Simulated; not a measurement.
**Ga3Pt2: from a guess to a relaxed structure**

Aim: relax a trial structure of Ga3Pt2 and see where it ends.

Method: DFT PBE, scalar-relativistic, plane waves, PAW.

**1. Starting point**

The structure is tetragonal, space group P4mm (No. 99). The conventional cell has a = 4.138 Å, b = 4.138 Å, c = 5.373 Å, α = 90.00°, β = 90.00°, γ = 90.00°. Around Ga (site symmetry 2mm) lie 4 Pt at 2.08 to 2.18 Å. Around Ga (site symmetry 4mm) lie 1 Pt at 2.19 Å. Pt (site symmetry 4mm) is surrounded by 4 Ga at 2.18 Å. Pt (site symmetry 4mm) is surrounded by 5 Ga at 2.08 to 2.19 Å.

As a file:

```xyz
5
Lattice="4.1378 0.0000 0.0000 0.0000 4.1378 0.0000 0.0000 0.0000 5.3730" Properties=species:S:1:pos:R:3 pbc="T T T"
Ga    0.0000    2.0689    5.1419
Ga    2.0689    0.0000    5.1419
Ga    2.0689    2.0689    3.1112
Pt    0.0000    0.0000    4.4510
Pt    2.0689    2.0689    5.3043
```

Recipe of the guess: random cell by space group and Wyckoff sites (P4mm, No. 99). Lengths come from tabulated atomic sizes and are only a guess.

**2. A first look at the guess**

input.yaml reads:

```yaml
crystal:
  lattice:
    - [4.13778761, 0.0, 0.0]
    - [0.0, 4.13778761, 0.0]
    - [0.0, 0.0, 5.37304853]
  atoms:
    - { symbol: Ga, position: [0.0, 0.5, 0.95697725] }
    - { symbol: Ga, position: [0.5, 0.0, 0.95697725] }
    - { symbol: Ga, position: [0.5, 0.5, 0.57903943] }
    - { symbol: Pt, position: [0.0, 0.0, 0.82838749] }
    - { symbol: Pt, position: [0.5, 0.5, 0.98719805] }
basis:
  ecutwfc: 420
kpoints:
  mp_grid: { grid: [4, 4, 4] }
hamiltonian:
  xc: pbe
scf:
  occupations: { method: gaussian, width: 0.1 }
  lower_state_search: "off"
output:
  forces: true
  stress: true
  eigenvalues: true
```

Command:

```console
$ dft run input.yaml --threads 1 --pin off --max-ram 2560MiB --backend cpu --events-out ev --progress --plain --runs-dir out
```

What it wrote (excerpt; [...] marks lines left out):

```text
Warning: RAYON_NUM_THREADS=1 ignored (pool sized by the plan → 1); use --threads N
[...]
Pseudopotentials: kind: paw
Pseudopotential: Ga, paw, valence charge 13, recommended cutoff 420 eV (normal), Ga.paw
Pseudopotential: Pt, paw, valence charge 18, recommended cutoff 420 eV (normal), Pt.paw
Functional definition: PBE
[...]
Crystal: 5 atoms, lattice volume = 91.994 Å³
Basis set: ecut = 420 eV, 1801 PW (Γ), exchange–correlation on 60×60×72 points (8 copies of the dense FFT grid, shifted against one another)
Bands: 45, of which v1, the nominal top of the filled ones, is band 38 counted from 1 (37 counted from 0)
Symmetry: 8 space group operations
Space group: P4mm (ITA 99), of the structure as read, at distance tolerance 4.5e-5 Å
[...]
SCF converged after 9 iterations
Free energy (F): -36386.111058 eV
[...]
E sigma→0 (E₀):  -36386.101309 eV
Entropy (-TS):   -0.019498 eV (-3.900 meV/atom)
Fermi energy:    13.633120 eV
[...]
--- Forces (eV/Å), atoms counted from 1 ---
  atom   1  Ga    -0.00000000     0.00000000     2.57594889
  atom   2  Ga     0.00000000     0.00000000     2.57594889
  atom   3  Ga     0.00000000     0.00000000    -6.13119676
  atom   4  Pt    -0.00000000     0.00000000    -6.67042169
  atom   5  Pt    -0.00000000     0.00000000     7.64958980
[...]
--- Stress (GPa, compression-positive) ---
      104.885384       0.000000      -0.000000
        0.000000     104.885384       0.000000
       -0.000000       0.000000      25.851253
  P = ⅓ Tr σ = 78.5407 GPa (785.407 kbar)
--- Band table (eV; the first three rows and the last of 18) ---
[...]
```

It took 7.3 s on 1 thread of Intel Xeon Platinum 8259CL at 2.50GHz (Skylake/Cascade Lake), shared host; peak memory 0.4 GiB.

Read-out: pressure 78.5 GPa, largest force 7.65 eV/Å, gap on this mesh none (metal). A guess like this is first relaxed loosely on the coarse mesh.

(Continued in part 2 of 3.)
